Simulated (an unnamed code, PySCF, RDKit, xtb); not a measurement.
# CH3F3SeSi: ranking a sample of isomers, part 2 of 2

Which of a sample of isomers of CH3F3SeSi is the most stable in the gas at 298.15 K, and what are its properties? The sample is small against all isomers, and the most stable one of this formula need not be in it. One structure proposed beforehand is put among the starts (marked given), to see whether the search confirms or beats it.

xtb, the unnamed code and PySCF; isolated molecules. The steps go on from the part before.

## 11. c795a at CCSD(T)/def2-SVP

The input, input.yaml:

```yaml
basis:
  gaussian:
    orbitals: def2-SVP
crystal:
  periodic: [false, false, false]
  atoms:
    - symbol: C
      position_ang: [-1.040457, 0.692771, 0.464388]
    - symbol: F
      position_ang: [-0.940335, 0.281532, 3.294368]
    - symbol: F
      position_ang: [1.086969, -0.523123, 1.899767]
    - symbol: F
      position_ang: [0.708563, 1.994252, 2.299064]
    - symbol: Se
      position_ang: [-1.755087, -1.063408, -0.036986]
    - symbol: Si
      position_ang: [-0.045100, 0.608254, 2.009550]
    - symbol: H
      position_ang: [-1.920808, 1.332122, 0.632846]
    - symbol: H
      position_ang: [-0.469158, 1.131440, -0.366999]
    - symbol: H
      position_ang: [-0.445162, -1.732988, -0.021471]
correlation:
  method: ccsd_t
  frozen_orbitals: {C: 1, Si: 5, F: 1, Se: 9, H: 0}
```

Command:

```
$ dft run input.yaml --threads 2 --pin off --max-ram 5220MiB --events-out events.jsonl --progress --plain --runs-dir runs
```

Standard output (excerpt; [...] marks lines left out):

```text
Warning: RAYON_NUM_THREADS=2 ignored (pool sized by the plan → 2); use --threads N
Functional definition: HF
  name "HF"
[...]
1155 factors; integrals over basis functions are off by at most 1.2e-3 eV
[...]
mean field -82348.37884234 eV, -3026.2471047200 hartree, gradient 6.5e-6 eV, S^2 0.000000; 0 other end points of the search recorded, 0 dependent functions left out
18 core orbitals not correlated: weight in the atoms' cores, before any rotation towards them, 1.000 or more for the frozen orbitals, at most 0.000 for the correlated occupied ones
reference -82348.37884234 eV, -3026.2471047200 hartree; 24, 24 occupied and 79, 79 virtual orbitals, 1155 factors
second order -27.79674769 eV of doubles, -0.00000000 eV of singles
cycle   1  -27.77541601 eV  change    2.1e-2 eV  update   1.1e-1
[...]
cycle   9  -28.47986489 eV  change   -1.0e-5 eV  update   1.5e-5
perturbative correction -0.58282831 eV, -0.0214185454 hartree
Total energy: -82377.44153554 eV, -3027.3151389957 hartree
```

Run time: 32 s. Hardware: 2 threads of Arm Neoverse V2, shared host; peak memory 0.7 GiB.

## 12. Putting it together

Energies in kcal/mol from c467a; G adds the thermal terms to the CCSD(T)/def2-SVP + MP2/def2-TZVPP - MP2/def2-SVP energy. The columns left of the relaxed level are at the tight-binding geometries.

| label | SMILES | spin | GFN2-xTB | HF/STO-3G | r2SCAN-D4/def2-SVP | PBE0-D4/def2-SVP | HF/def2-SVP | MP2/def2-SVP | CCSD(T)/def2-SVP + MP2/def2-TZVPP - MP2/def2-SVP | G | share at equilibrium | T1 |
| --- | --- | --- | --- | --- | --- | --- | --- | --- | --- | --- | --- | --- |
| c467a | C[Se][Si](F)(F)F | singlet | 0.0 | 0.0 | 0.0 | 0.0 | 0.0 | 0.0 | 0.0 | 0.0 | 100.0 % | 0.010 |
| c795a | F[Si](F)(F)C[SeH] | singlet | 20.3 | 17.9 | 11.3 | 11.3 | 10.5 | 10.8 | 11.0 | 8.9 | < 0.1 % | 0.010 |
| c255a | C[Si](F)(F)[Se]F | singlet | 32.7 | 32.7 | 51.7 | 49.6 | 54.2 | 56.1 | 55.4 | 54.2 | < 0.1 % | 0.012 |

Lowest found: c467a, `C[Se][Si](F)(F)F`, a singlet. Bond lengths: C1–Se5 1.965 Å, F2–Si6 1.604 Å, F3–Si6 1.600 Å, F4–Si6 1.604 Å, Se5–Si6 2.220 Å, C1–H7 1.097 Å, C1–H8 1.097 Å, C1–H9 1.097 Å. Some angles: C1–Se5–Si6 94.1°, F2–Si6–F3 108.2°, F2–Si6–F4 104.9°, F2–Si6–Se5 112.7°, F3–Si6–F4 108.3°, F3–Si6–Se5 109.8°, F4–Si6–Se5 112.7°, Se5–C1–H7 105.9°, Se5–C1–H8 110.3°, Se5–C1–H9 110.3°.

```xyz
9

C    -0.1552   -1.2371    0.9731
F    -0.8590    0.5445   -1.9080
F     1.2445    2.0604   -1.7826
F    -0.5475    2.0800    0.0961
Se    1.4221   -0.4445    0.1109
Si    0.2590    1.1391   -0.9229
H     0.2194   -2.0775    1.5701
H    -0.8567   -1.6069    0.2156
H    -0.6381   -0.5044    1.6307
```

## 13. Density, orbitals and dipole (PBE0/def2-SVPD)

The input, input.yaml:

```yaml
crystal:
  periodic: [false, false, false]
  atoms:
    - {symbol: C, position_ang: [-0.155232, -1.237057, 0.973053]}
    - {symbol: F, position_ang: [-0.858977, 0.544489, -1.908026]}
    - {symbol: F, position_ang: [1.244477, 2.060387, -1.782601]}
    - {symbol: F, position_ang: [-0.547492, 2.080034, 0.096095]}
    - {symbol: Se, position_ang: [1.422076, -0.444477, 0.110911]}
    - {symbol: Si, position_ang: [0.259015, 1.139132, -0.922912]}
    - {symbol: H, position_ang: [0.219433, -2.077463, 1.570053]}
    - {symbol: H, position_ang: [-0.856663, -1.606940, 0.215642]}
    - {symbol: H, position_ang: [-0.638136, -0.504406, 1.630686]}
basis:
  gaussian: {orbitals: def2-SVPD}
hamiltonian: {xc: {name: PBE0}}
output: {forces: true, orbitals: {seedname: orbitals}}
```

Command:

```
$ dft run input.yaml --threads 2 --pin off --max-ram 5220MiB --events-out events.jsonl --progress --plain --runs-dir runs
```

Standard output (excerpt; [...] marks lines left out):

```text
Warning: RAYON_NUM_THREADS=2 ignored (pool sized by the plan → 2); use --threads N
[... 2 set-up lines as earlier in the session ...]
[...]
1723 factors; integrals over basis functions are off by at most 9.5e-4 eV
[...]
mean field -82432.69348976 eV, -3029.3456108621 hartree, gradient 2.1e-5 eV, S^2 0.000000; 0 other end points of the search recorded, 0 dependent functions left out
[...]
reference -82432.69353794 eV, -3029.3456126329 hartree; 42, 42 occupied and 136, 136 virtual orbitals, 1723 factors
Total energy: -82432.69353794 eV, -3029.3456126329 hartree
Atom 0 at    -0.155232    -1.237057     0.973053 Å, force    -0.050313    -0.012355     0.012592 eV/Å
Atom 1 at    -0.858977     0.544489    -1.908026 Å, force    -0.213375    -0.076788    -0.189724 eV/Å
Atom 2 at     1.244477     2.060387    -1.782601 Å, force     0.176284     0.194731    -0.176513 eV/Å
Atom 3 at    -0.547492     2.080034     0.096095 Å, force    -0.157907     0.190642     0.159279 eV/Å
Atom 4 at     1.422076    -0.444477     0.110911 Å, force     0.052626    -0.021850     0.011111 eV/Å
Atom 5 at     0.259015     1.139132    -0.922912 Å, force     0.173677    -0.251709     0.165740 eV/Å
Atom 6 at     0.219433    -2.077463     1.570053 Å, force    -0.016801     0.027597    -0.018296 eV/Å
Atom 7 at    -0.856663    -1.606940     0.215642 Å, force     0.020326    -0.009155     0.038701 eV/Å
Atom 8 at    -0.638136    -0.504406     1.630686 Å, force     0.015484    -0.041113    -0.002891 eV/Å
Dipole moment:    -0.042904    -0.455564     0.357688 e Å
```

Wall time 9 s (2 threads of Arm Neoverse V2, shared host); peak memory 0.59 GiB.

## 14. Electronic excitations (TD-CAM-B3LYP/def2-SVPD)

An in-house driver calls PySCF's response routines at TD-CAM-B3LYP/def2-SVPD; it has no typed input.

Standard output:

```text
coarse grid: 42240 points
cycle   1  E = -3030.0029636281  dE = -3.858e-01  |g| = 8.167e-01  |ddm| = 4.060e+00
cycle   2  E = -3029.9544966035  dE =  4.847e-02  |g| = 1.039e+00  |ddm| = 2.361e+00
cycle   3  E = -3030.1230435445  dE = -1.685e-01  |g| = 5.115e-02  |ddm| = 9.571e-01
cycle   4  E = -3030.1235641306  dE = -5.206e-04  |g| = 1.412e-02  |ddm| = 1.219e-01
cycle   5  E = -3030.1236229046  dE = -5.877e-05  |g| = 5.653e-03  |ddm| = 4.243e-02
cycle   6  E = -3030.1236303510  dE = -7.446e-06  |g| = 1.119e-03  |ddm| = 8.849e-03
final grid: 87136 points
cycle   7  E = -3030.1237004414  dE = -1.932e-07  |g| = 1.090e-03  |ddm| = 2.896e-03
cycle   8  E = -3030.1237004066  dE =  3.477e-08  |g| = 1.190e-03  |ddm| = 1.937e-03
cycle   9  E = -3030.1237006070  dE = -2.004e-07  |g| = 1.148e-04  |ddm| = 9.596e-04
cycle  10  E = -3030.1237006091  dE = -2.056e-09  |g| = 2.305e-05  |ddm| = 1.047e-04
cycle  11  E = -3030.1237006093  dE = -2.465e-10  |g| = 1.043e-05  |ddm| = 7.240e-05
converged SCF energy = -3030.1237006093

Static polarisability (au): isotropic 61.857, principal 53.112 61.164 71.295

Singlet excitations
state   eV       nm        f      main configurations
  1   5.1004    243.1   0.00088   H->L 0.88
  2   6.0707    204.2   0.03478   H->L+1 0.91
  3   7.3561    168.5   0.00541   H->L+5 0.49, H-1->L 0.40
  4   7.3871    167.8   0.00018   H->L+2 0.72, H->L+7 0.18
  5   7.4852    165.6   0.03209   H->L+4 0.86
  6   7.8305    158.3   0.06196   H->L+3 0.81, H-1->L 0.09
  7   7.9497    156.0   0.05124   H->L+5 0.32, H-1->L 0.23, H-1->L+1 0.15
  8   7.9538    155.9   0.00806   H->L+7 0.32, H->L+2 0.21, H->L+6 0.15

Triplet excitations (Tamm-Dancoff, eV): 4.6789 5.5716 6.5469
```

The roots found:

| excited state | energy (eV) | strength |
| --- | --- | --- |
| 1 | 5.100 | 0.0009 |
| 2 | 6.071 | 0.0348 |
| 3 | 7.356 | 0.0054 |
| 4 | 7.387 | 0.0002 |
| 5 | 7.485 | 0.0321 |
| 6 | 7.830 | 0.0620 |
| 7 | 7.950 | 0.0512 |
| 8 | 7.954 | 0.0081 |

## 15. NMR shieldings (GIAO PBE0/pcSseg-1)

An in-house driver calls PySCF's response routines at GIAO PBE0/pcSseg-1; it has no typed input.

Standard output:

```text
coarse grid: 42240 points
cycle   1  E = -3029.5519832255  dE = -4.783e-01  |g| = 1.067e+00  |ddm| = 2.967e+00
cycle   2  E = -3029.4295288573  dE =  1.225e-01  |g| = 1.329e+00  |ddm| = 1.240e+00
cycle   3  E = -3029.6728106413  dE = -2.433e-01  |g| = 1.596e-01  |ddm| = 8.091e-01
cycle   4  E = -3029.6762746094  dE = -3.464e-03  |g| = 2.655e-02  |ddm| = 9.786e-02
cycle   5  E = -3029.6763397492  dE = -6.514e-05  |g| = 3.570e-03  |ddm| = 1.707e-02
cycle   6  E = -3029.6763429674  dE = -3.218e-06  |g| = 1.408e-03  |ddm| = 5.466e-03
final grid: 87136 points
cycle   7  E = -3029.6763860218  dE =  7.330e-08  |g| = 1.639e-03  |ddm| = 2.996e-03
cycle   8  E = -3029.6763857050  dE =  3.168e-07  |g| = 2.141e-03  |ddm| = 3.435e-03
cycle   9  E = -3029.6763866501  dE = -9.451e-07  |g| = 1.944e-04  |ddm| = 1.827e-03
cycle  10  E = -3029.6763866577  dE = -7.535e-09  |g| = 2.355e-05  |ddm| = 1.609e-04
cycle  11  E = -3029.6763866578  dE = -1.064e-10  |g| = 4.830e-06  |ddm| = 2.625e-05
converged SCF energy = -3029.6763866578

GIAO shielding tensors (ppm)
atom      isotropic    diamagn.    paramagn.     s11        s22        s33       span
  0 C      178.156     249.494     -71.338    170.325    170.742    193.402     23.077
  1 F      300.698     469.883    -169.185    236.308    272.511    393.276    156.968
  2 F      301.116     467.159    -166.043    247.292    260.852    395.204    147.912
  3 F      300.944     469.902    -168.958    236.244    273.162    393.425    157.182
  4 Se    2045.190    3002.919    -957.728   1815.438   1926.197   2393.935    578.497
  5 Si     390.222     876.267    -486.045    340.282    382.453    447.932    107.650
  6 H       29.563      28.705       0.858     23.143     26.298     39.249     16.106
  7 H       29.175      30.192      -1.016     22.433     27.119     37.974     15.541
  8 H       29.180      30.214      -1.034     22.425     27.162     37.951     15.526
```

Isotropic shieldings, averaged over atoms that the bond graph makes equivalent (absolute, not shifts; non-relativistic, which misses 10 ppm and more beside bromine and heavier atoms):

| atoms | shielding (ppm) |
| --- | --- |
| C1 | 178.2 |
| F2, F3, F4 | 300.9 |
| Se5 | 2045.2 |
| Si6 | 390.2 |
| H7, H8, H9 | 29.31 |

## 16. The cation at the same geometry (PBE0/def2-SVPD)

The input, input.yaml:

```yaml
crystal:
  periodic: [false, false, false]
  atoms:
    - symbol: C
      position_ang: [-0.155232, -1.237057, 0.973053]
    - symbol: F
      position_ang: [-0.858977, 0.544489, -1.908026]
    - symbol: F
      position_ang: [1.244477, 2.060387, -1.782601]
    - symbol: F
      position_ang: [-0.547492, 2.080034, 0.096095]
    - symbol: Se
      position_ang: [1.422076, -0.444477, 0.110911]
    - symbol: Si
      position_ang: [0.259015, 1.139132, -0.922912]
    - symbol: H
      position_ang: [0.219433, -2.077463, 1.570053]
    - symbol: H
      position_ang: [-0.856663, -1.606940, 0.215642]
    - symbol: H
      position_ang: [-0.638136, -0.504406, 1.630686]
basis:
  gaussian:
    orbitals: def2-SVPD
total_charge: 1
magnetization:
  spin_polarized: true
  initial_magnetization: 1
hamiltonian:
  xc: pbe0
```

Command:

```
$ dft run input.yaml --threads 2 --pin off --max-ram 5220MiB --events-out events.jsonl --progress --plain --runs-dir runs
```

Standard output:

```text
Warning: RAYON_NUM_THREADS=2 ignored (pool sized by the plan → 2); use --threads N
[... 2 set-up lines as earlier in the session ...]
  parameter a = 0.25
  parameter kappa = 0.804
  parameter beta = 0.06672455060314922
  exchange = (1 - a)*pbe_x(kappa = kappa, mu = beta*pi^2/3) + a*exact_x
  correlation = pbe_c(beta = beta)
1635 factors; their error is unknown
mean field evaluation 1: about -82408.0883 eV, gradient 6.4e1 eV
mean field evaluation 2: about -82359.9347 eV, gradient 1.3e2 eV
mean field evaluation 4: about -82422.4133 eV, gradient 6.7e0 eV
mean field evaluation 8: about -82422.6290 eV, gradient 1.9e-1 eV
mean field evaluation 16: about -82422.9226 eV, gradient 6.8e-4 eV
mean field -82422.92264288 eV, -3028.9865388623 hartree, gradient 3.4e-5 eV, S^2 0.753767; 0 other end points of the search recorded, 0 dependent functions left out
reference -82422.92270506 eV, -3028.9865411472 hartree; 42, 41 occupied and 136, 137 virtual orbitals, 1635 factors
Total energy: -82422.92270506 eV, -3028.9865411472 hartree
```

Wall time 13 s (2 threads of Arm Neoverse V2, shared host); peak memory 0.86 GiB.

Difference from the parent: 9.77 eV.

## 17. The anion at the same geometry (PBE0/def2-SVPD)

The input, input.yaml:

```yaml
crystal:
  periodic: [false, false, false]
  atoms:
    - {symbol: C, position_ang: [-0.155232, -1.237057, 0.973053]}
    - {symbol: F, position_ang: [-0.858977, 0.544489, -1.908026]}
    - {symbol: F, position_ang: [1.244477, 2.060387, -1.782601]}
    - {symbol: F, position_ang: [-0.547492, 2.080034, 0.096095]}
    - {symbol: Se, position_ang: [1.422076, -0.444477, 0.110911]}
    - {symbol: Si, position_ang: [0.259015, 1.139132, -0.922912]}
    - {symbol: H, position_ang: [0.219433, -2.077463, 1.570053]}
    - {symbol: H, position_ang: [-0.856663, -1.606940, 0.215642]}
    - {symbol: H, position_ang: [-0.638136, -0.504406, 1.630686]}
basis:
  gaussian:
    orbitals: def2-SVPD
total_charge: -1
magnetization:
  spin_polarized: true
  initial_magnetization: 1
hamiltonian:
  xc: {name: PBE0}
scf:
  lower_state_search: off
```

Command:

```
$ dft run input.yaml --threads 2 --pin off --max-ram 5220MiB --events-out events.jsonl --progress --plain --runs-dir runs
```

Standard output (excerpt; [...] marks lines left out):

```text
Warning: RAYON_NUM_THREADS=2 ignored (pool sized by the plan → 2); use --threads N
[... 2 set-up lines as earlier in the session ...]
[...]
1635 factors; their error is unknown
[...]
mean field -82432.06244673 eV, -3029.3224204585 hartree, gradient 3.6e-6 eV, S^2 0.751614; 0 other end points of the search recorded, 0 dependent functions left out
reference -82432.06248891 eV, -3029.3224220089 hartree; 43, 42 occupied and 135, 136 virtual orbitals, 1635 factors
Total energy: -82432.06248891 eV, -3029.3224220089 hartree
Checks for a lower state left out: stability, starts, cluster_reference, orbital_swaps, neighbouring_geometries, increment
```

Run time: 11 s. Hardware: 2 threads of Arm Neoverse V2, shared host; peak memory 0.74 GiB.

Parent less the species with the added electron: -0.63 eV. The extra electron isn't bound at this geometry, so the number measures the basis, not the molecule.

## 18. The triplet at the same geometry (PBE0/def2-SVPD)

Edit input.yaml of step 17 so:

```diff
@@ -13,11 +13,4 @@
 basis:
-  gaussian:
-    orbitals: def2-SVPD
-total_charge: -1
-magnetization:
-  spin_polarized: true
-  initial_magnetization: 1
-hamiltonian:
-  xc: {name: PBE0}
-scf:
-  lower_state_search: off
+  gaussian: {orbitals: def2-SVPD}
+magnetization: {spin_polarized: true, initial_magnetization: 2}
+hamiltonian: {xc: {name: PBE0}}
```

Command:

```
$ dft run input.yaml --threads 2 --pin off --max-ram 5220MiB --events-out events.jsonl --progress --plain --runs-dir runs
```

Standard output (excerpt; [...] marks lines left out):

```text
Warning: RAYON_NUM_THREADS=2 ignored (pool sized by the plan → 2); use --threads N
[... 7 set-up lines as earlier in the session ...]
1635 factors; their error is unknown
mean field evaluation 1: about -82419.4055 eV, gradient 4.6e1 eV
mean field evaluation 2: about -82405.6683 eV, gradient 7.1e1 eV
mean field evaluation 4: about -82427.5999 eV, gradient 2.9e0 eV
mean field evaluation 8: about -82427.6442 eV, gradient 1.4e-1 eV
mean field evaluation 16: about -82427.9394 eV, gradient 2.4e-3 eV
mean field evaluation 32: about -82427.8002 eV, gradient 1.6e0 eV
mean field -82427.93943650 eV, -3029.1709026274 hartree, gradient 1.5e-5 eV, S^2 2.005476; 4 other end points of the search recorded, 0 dependent functions left out
reference -82427.93948788 eV, -3029.1709045154 hartree; 43, 41 occupied and 135, 137 virtual orbitals, 1635 factors
Total energy: -82427.93948788 eV, -3029.1709045154 hartree
```

Run time: 20 s. Hardware: 2 threads of Arm Neoverse V2, shared host; peak memory 0.86 GiB.

It lies 4.75 eV above the singlet.

## 19. What came out

The summary covers parts 1 to 2.

```
                                           quantity                                                                    value
                             lowest structure found                                                C[Se][Si](F)(F)F, singlet
                                      next finalist                     F[Si](F)(F)C[SeH], singlet, 8.9 kcal/mol higher in G
          share at equilibrium, among the finalists                                                                  100.0 %
                                             funnel  27 starts, 25 minima at GFN2-xTB, 7 screening runs, 3 relaxed, 3 ranked
                     dipole moment (PBE0/def2-SVPD)                                                                   2.79 D
                       HOMO energy (PBE0/def2-SVPD)                                                                 -7.53 eV
                       LUMO energy (PBE0/def2-SVPD)                                                                 -0.85 eV
                     HOMO–LUMO gap (PBE0/def2-SVPD)                                                                  6.68 eV
         lowest excitation (TD-CAM-B3LYP/def2-SVPD)                                                      5.10 eV (f = 0.001)
lowest triplet excitation, same level, Tamm-Dancoff                                                                  4.68 eV
                         vertical ionisation energy                                                                  9.77 eV
                         vertical electron affinity                       -0.63 eV (unbound: the value depends on the basis)
                      vertical triplet less singlet                                                                 +4.75 eV
```

**Reading.** The lowest structure found is `C[Se][Si](F)(F)F`. Among the finalists first place is clear (8.9 kcal/mol); structures outside the list aren't covered. GFN2-xTB, HF/STO-3G, r2SCAN-D4/def2-SVP, PBE0-D4/def2-SVP, HF/def2-SVP and MP2/def2-SVP already put its bonding pattern lowest among the structures in one piece. The structure proposed beforehand is the winner. Lowest found is not proven lowest: the search is finite, and each finalist counts with one conformer. Only 12 drawn patterns were tried, so whole families of isomers are missing, and the result ranks this sample alone. The lowest isomer need not be the one that is made and kept in a bottle, which depends on barriers.
